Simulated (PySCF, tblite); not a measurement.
# C2H9FGeSi: geometry, infrared bands and NMR shifts

What infrared bands and NMR shifts should C2H9FGeSi (`C[C@](F)([SiH3])[GeH3]`) show?

Programs: tblite 0.8.0 and PySCF 2.14.0, with density-fitted response routines of our own. Each step states its level of theory. These are calculated values for one molecule in the gas phase, unless marked as measured. Atoms count from 0, in the outputs and in this text.

### 1 Starting geometry

14 atoms, charge 0, multiplicity 1; geometry from: force field or distance geometry start.

Bonds of the start (Å): C0–C1 1.52, C1–F2 1.39, C1–Si3 1.87, C1–Ge4 1.94, C0–H5 1.12, C0–H6 1.11, C0–H7 1.10, Si3–H8 1.46, Si3–H9 1.47, Si3–H10 1.45, Ge4–H11 1.56, Ge4–H12 1.54, Ge4–H13 1.54.

### 2 Optimising the geometry with GFN2-xTB

Job settings and geometry (Å):

```
{"job": {"kind": "relax", "xc": "GFN2-xTB", "basis": "xTB"}, "charge": 0, "multiplicity": 1}
C     -0.709900    -1.323700     0.012500
C     -0.078600    -0.178600     0.778400
F      0.026200    -0.488100     2.128700
Si    -1.078700     1.378000     0.538800
Ge     1.721700     0.002300     0.080300
H     -1.804100    -1.296300     0.254100
H     -0.513500    -1.224200    -1.078700
H     -0.227700    -2.262000     0.340600
H     -2.425000     1.037200     0.091900
H     -1.131300     2.042200     1.853400
H     -0.351400     2.231700    -0.379100
H      1.638800     0.131800    -1.473300
H      2.523500    -1.274200     0.386300
H      2.409300     1.223400     0.723900
```

Run with:

```
$ OMP_NUM_THREADS=1 python probes_run.py task.json out
```

One launch serves the whole session: the jobs run in the order shown.

What it wrote:

```text
step      E/eV     max force
  0    -468.71763    1.433
  1    -468.82665    0.858
  2    -468.90628    0.576
  3    -468.92729    0.471
  4    -468.95559    0.376
  5    -468.96545    0.274
  6    -468.97905    0.369
  7    -468.98904    0.341
  8    -468.99768    0.240
  9    -469.00188    0.164
 10    -469.00503    0.154
 11    -469.00813    0.178
 12    -469.01102    0.142
 13    -469.01321    0.139
 14    -469.01494    0.150
 15    -469.01663    0.136
 16    -469.01846    0.120
 17    -469.02018    0.118
 18    -469.02152    0.112
 19    -469.02260    0.099
 20    -469.02372    0.086
 21    -469.02513    0.110
 22    -469.02683    0.144
 23    -469.02862    0.138
 24    -469.03023    0.101
 25    -469.03157    0.089
 26    -469.03268    0.077
 27    -469.03362    0.086
 28    -469.03441    0.078
 29    -469.03515    0.069
 30    -469.03587    0.069
 31    -469.03649    0.070
 32    -469.03705    0.060
 33    -469.03766    0.057
 34    -469.03826    0.061
 35    -469.03874    0.053
 36    -469.03908    0.053
 37    -469.03940    0.050
 38    -469.03991    0.062
 39    -469.04070    0.093
 40    -469.04166    0.102
 41    -469.04241    0.068
 42    -469.04291    0.055
 43    -469.04334    0.069
 44    -469.04393    0.080
 45    -469.04484    0.107
 46    -469.04599    0.101
 47    -469.04696    0.082
 48    -469.04729    0.080
 49    -469.04801    0.058
 50    -469.04834    0.047
 51    -469.04889    0.040
 52    -469.04915    0.040
 53    -469.04966    0.050
 54    -469.04999    0.054
 55    -469.05048    0.055
 56    -469.05100    0.068
 57    -469.05170    0.085
 58    -469.05249    0.095
 59    -469.05326    0.083
 60    -469.05391    0.066
 61    -469.05452    0.065
 62    -469.05520    0.066
 63    -469.05607    0.071
 64    -469.05722    0.096
 65    -469.05841    0.113
 66    -469.05959    0.096
 67    -469.06089    0.078
 68    -469.06217    0.086
 69    -469.06369    0.102
 70    -469.06564    0.098
 71    -469.06699    0.108
 72    -469.06764    0.132
 73    -469.06888    0.119
 74    -469.06976    0.082
 75    -469.07199    0.069
 76    -469.07266    0.063
 77    -469.07339    0.059
 78    -469.07394    0.053
 79    -469.07472    0.052
 80    -469.07566    0.075
 81    -469.07682    0.107
 82    -469.07780    0.094
 83    -469.07888    0.208
 84    -469.08035    0.092
 85    -469.08142    0.047
 86    -469.08172    0.049
 87    -469.08198    0.042
 88    -469.08235    0.036
 89    -469.08276    0.047
 90    -469.08315    0.043
 91    -469.08344    0.066
 92    -469.08363    0.030
 93    -469.08373    0.021
 94    -469.08380    0.018
 95    -469.08385    0.018
 96    -469.08390    0.016
 97    -469.08395    0.016
 98    -469.08401    0.016
 99    -469.08406    0.019
100    -469.08409    0.011
101    -469.08410    0.006
```

The steps of the relaxation: (not every step is listed)

```tsv
step	energy from step 0 (eV)	largest force (eV/Å)
0	0.0000	1.4333
1	-0.1090	0.8582
2	-0.1886	0.5763
3	-0.2097	0.4708
4	-0.2380	0.3757
5	-0.2478	0.2737
6	-0.2614	0.3689
7	-0.2714	0.3411
8	-0.2801	0.2403
16	-0.3008	0.1197
24	-0.3126	0.1014
32	-0.3194	0.0601
40	-0.3240	0.1019
48	-0.3297	0.0804
56	-0.3334	0.0677
64	-0.3396	0.0964
72	-0.3500	0.1322
80	-0.3580	0.0751
88	-0.3647	0.0359
96	-0.3663	0.0156
97	-0.3663	0.0159
98	-0.3664	0.0157
99	-0.3664	0.0194
100	-0.3665	0.0112
101	-0.3665	0.0058
```

Close pairs (by a distance rule), those that changed most:

```tsv
bond	before (Å)	after (Å)	change (Å)
Ge4–H11	1.561	1.498	-0.063
C1–Ge4	1.939	1.993	+0.053
C1–Si3	1.866	1.919	+0.053
Ge4–H13	1.542	1.494	-0.048
Ge4–H12	1.538	1.498	-0.040
C0–H5	1.121	1.089	-0.032
C1–F2	1.389	1.421	+0.032
C0–H6	1.113	1.088	-0.025
```

The next job starts from the end point, and lists it.

### 3 Infrared spectrum with GFN2-xTB

Job settings and geometry (Å):

```
{"job": {"kind": "ir", "xc": "GFN2-xTB", "basis": "xTB"}, "charge": 0, "multiplicity": 1}
C     -0.740000    -1.356342    -0.106772
C     -0.116785    -0.200633     0.653017
F     -0.113703    -0.549447     2.030362
Si    -1.120424     1.428397     0.509090
Ge     1.820918     0.014989     0.241475
H     -1.767887    -1.523397     0.212836
H     -0.734202    -1.131028    -1.171338
H     -0.175975    -2.275199     0.059880
H     -2.484184     1.147765     0.955518
H     -0.481084     2.431168     1.358555
H     -1.090971     1.818659    -0.902320
H      2.037877     0.423701    -1.183353
H      2.535027    -1.281337     0.473819
H      2.430713     1.052231     1.127089
```

What it wrote:

```text
mode    cm-1     km/mol
  1     101.4      0.00
  2     107.4      0.04
  3     129.6      0.29
  4     176.5      1.89
  5     213.5      0.77
  6     222.7      1.14
  7     251.0      6.47
  8     323.1      6.31
  9     459.6     16.86
 10     474.1     23.20
 11     495.7     33.17
 12     557.1    121.05
 13     572.7     76.12
 14     739.3    108.66
 15     754.5    263.65
 16     761.6    471.24
 17     770.6    135.54
 18     782.3    236.06
 19     840.6    137.29
 20     847.3     55.76
 21     876.1     78.39
 22    1050.2     20.07
 23    1091.8      0.85
 24    1131.2      2.21
 25    1400.0      6.94
 26    1473.4      1.85
 27    1497.9      5.57
 28    1961.1    134.17
 29    2052.3    457.51
 30    2073.8    420.50
 31    2254.3    235.72
 32    2280.0    264.82
 33    2283.4    373.13
 34    2985.4     27.58
 35    3009.9     29.96
 36    3022.1     22.52
```

Which atoms move in the most intense modes:

```tsv
cm⁻¹	km/mol	atoms
754	263.6	H10 53 %, H8 25 %
762	471.2	C1 32 %, H11 13 %, H13 12 %
782	236.1	H10 25 %, H8 24 %, H9 24 %
2052	457.5	H12 52 %, H11 45 %
2074	420.5	H13 77 %, H11 15 %
2254	235.7	H10 94 %
2280	264.8	H8 77 %, H9 18 %
2283	373.1	H9 77 %, H8 18 %
```

### 4 NMR shieldings: PBE0/pcSseg-1

Settings changed since step 3:

```diff
@@ -1,2 +1,2 @@
-{"job": {"kind": "ir", "xc": "GFN2-xTB", "basis": "xTB"}, "charge": 0, "multiplicity": 1}
+{"job": {"kind": "nmr", "xc": "PBE0", "basis": "pcSseg-1"}, "charge": 0, "multiplicity": 1}
 C     -0.740000    -1.356342    -0.106772
```

Method: GIAO PBE0/pcSseg-1 NMR shielding, non-relativistic, gas phase.

What it wrote:

```text
coarse grid: 51736 points
cycle   1  E = -2547.0293535767  dE = -5.099e-01  |g| = 9.418e-01  |ddm| = 3.288e+00
cycle   2  E = -2546.9798733292  dE =  4.948e-02  |g| = 1.058e+00  |ddm| = 1.031e+00
cycle   3  E = -2547.0989424561  dE = -1.191e-01  |g| = 1.658e-01  |ddm| = 6.995e-01
cycle   4  E = -2547.1026421532  dE = -3.700e-03  |g| = 5.971e-02  |ddm| = 1.168e-01
cycle   5  E = -2547.1031012431  dE = -4.591e-04  |g| = 7.659e-03  |ddm| = 3.955e-02
cycle   6  E = -2547.1031126740  dE = -1.143e-05  |g| = 2.783e-03  |ddm| = 9.698e-03
cycle   7  E = -2547.1031145545  dE = -1.881e-06  |g| = 6.299e-04  |ddm| = 3.149e-03
final grid: 107336 points
cycle   8  E = -2547.1031527278  dE =  1.443e-08  |g| = 7.965e-04  |ddm| = 2.152e-03
cycle   9  E = -2547.1031526031  dE =  1.247e-07  |g| = 1.073e-03  |ddm| = 1.817e-03
cycle  10  E = -2547.1031528869  dE = -2.838e-07  |g| = 8.582e-05  |ddm| = 1.018e-03
cycle  11  E = -2547.1031528883  dE = -1.437e-09  |g| = 2.042e-05  |ddm| = 7.965e-05
cycle  12  E = -2547.1031528884  dE = -6.730e-11  |g| = 3.047e-06  |ddm| = 1.544e-05
converged SCF energy = -2547.1031528884

GIAO shielding tensors (ppm)
atom      isotropic    diamagn.    paramagn.     s11        s22        s33       span
  0 C      159.757     248.003     -88.247    144.912    151.138    183.220     38.307
  1 C       92.946     249.873    -156.927     45.486     57.233    176.119    130.633
  2 F      401.356     476.789     -75.432    359.263    399.362    445.443     86.180
  3 Si     411.722     880.220    -468.497    364.358    408.466    462.342     97.984
  4 Ge    1544.595    2756.278   -1211.683   1416.298   1530.588   1686.898    270.599
  5 H       29.581      29.941      -0.360     25.092     27.858     35.794     10.702
  6 H       30.288      30.877      -0.589     26.805     28.032     36.027      9.222
  7 H       29.461      30.137      -0.676     24.551     28.778     35.053     10.501
  8 H       27.693      29.316      -1.623     24.314     25.903     32.864      8.551
  9 H       27.504      29.514      -2.010     23.622     26.567     32.323      8.700
 10 H       27.826      29.591      -1.765     24.585     26.126     32.767      8.182
 11 H       27.963      29.669      -1.705     21.476     23.097     39.317     17.841
 12 H       28.008      29.450      -1.443     21.643     23.254     39.127     17.484
 13 H       27.869      29.695      -1.826     21.136     23.333     39.140     18.004
```

It took 39 s on 1 thread of Arm Neoverse N1, shared host; peak memory 0.81 GiB.

Shifts follow as δ = σ(reference) − σ, with reference shieldings (ppm) from runs at the same level and on the same kind of geometry: ¹H TMS 31.72, ¹³C TMS 186.9, ²⁹Si TMS 349.2, ¹⁹F CFCl3 170.9, ⁷³Ge GeMe4 1331. The references are single molecules in the gas phase, so shifts against H2O, NH3, PH3, H3PO4 or CFCl3 are not on the usual liquid scales and can be off by tens of ppm. Atoms listed in one row are averaged.

```tsv
atoms	environment	σ (ppm)	δ (ppm)
C1	fully substituted sp3 carbon bonded to F and Ge and Si	92.9	94.0
C0	methyl carbon	159.8	27.2
H8, H9, H10	hydrogen on a silicon bonded to C	27.67	4.04
H11, H12, H13	hydrogen on a germanium bonded to C	27.95	3.77
H5, H6, H7	hydrogen on a methyl carbon	29.78	1.94
F2	fluorine on an sp3 carbon	401.4	-230.4
Si3	silicon bonded to C, 3 H	411.7	-62.6
Ge4	germanium bonded to C, 3 H	1545	-214
```

The run also stored atomic charges by several schemes (e):

```tsv
atoms	Mulliken	IAO	Hirshfeld	ESP fit
C0	-0.20	-0.42	-0.13	-0.52
C1	-0.41	-0.15	-0.05	0.19
F2	-0.34	-0.34	-0.12	-0.24
Si3	0.53	0.59	0.30	0.30
Ge4	0.27	0.46	0.29	0.16
```

Mayer bond orders: C0–C1 1.01, C1–F2 0.77, C1–Si3 0.84, C1–Ge4 0.85.

### 5 Summary of results

| quantity | value |
| --- | --- |
| strongest single infrared mode (GFN2-xTB) | 762 cm⁻¹, 471 km/mol |
| zero-point energy (GFN2-xTB) | 57.2 kcal/mol |
| ¹³C shifts against TMS (PBE0/pcSseg-1) | 94.0, 27.2 ppm |
| ¹H shifts against TMS (PBE0/pcSseg-1, means over atoms taken as alike) | 4.04, 3.77, 1.94 ppm |
| ¹⁹F shifts against CFCl3 (PBE0/pcSseg-1) | -230.4 ppm |
| ²⁹Si shifts against TMS (PBE0/pcSseg-1) | -62.6 ppm |
| ⁷³Ge shifts against GeMe4 (PBE0/pcSseg-1) | -214 ppm |

In words: The optimisation took 101 steps and gained 0.366 eV; among the close pairs (by a distance rule), Ge4–H11 changed most, from 1.561 to 1.498 Å. No mode is imaginary among the 36: a minimum at this level. The strongest single mode, at 762 cm⁻¹, has its largest shares on C1, H11 and H13 (the list is cut at 3 atoms). GFN2-xTB is a fitted tight-binding method: band positions and strengths are rough. Its intensities can rank the bands wrongly. The most deshielded carbon is C1 (fully substituted sp3 carbon bonded to F and Ge and Si), at 94.0 ppm: deshielded by the electronegative neighbour. At PBE0/pcSseg-1: The largest span, 271 ppm, is at Ge4, where the paramagnetic term is -1212 ppm. Spin-orbit coupling is left out, which matters for shieldings and couplings at and beside the heavy atoms.
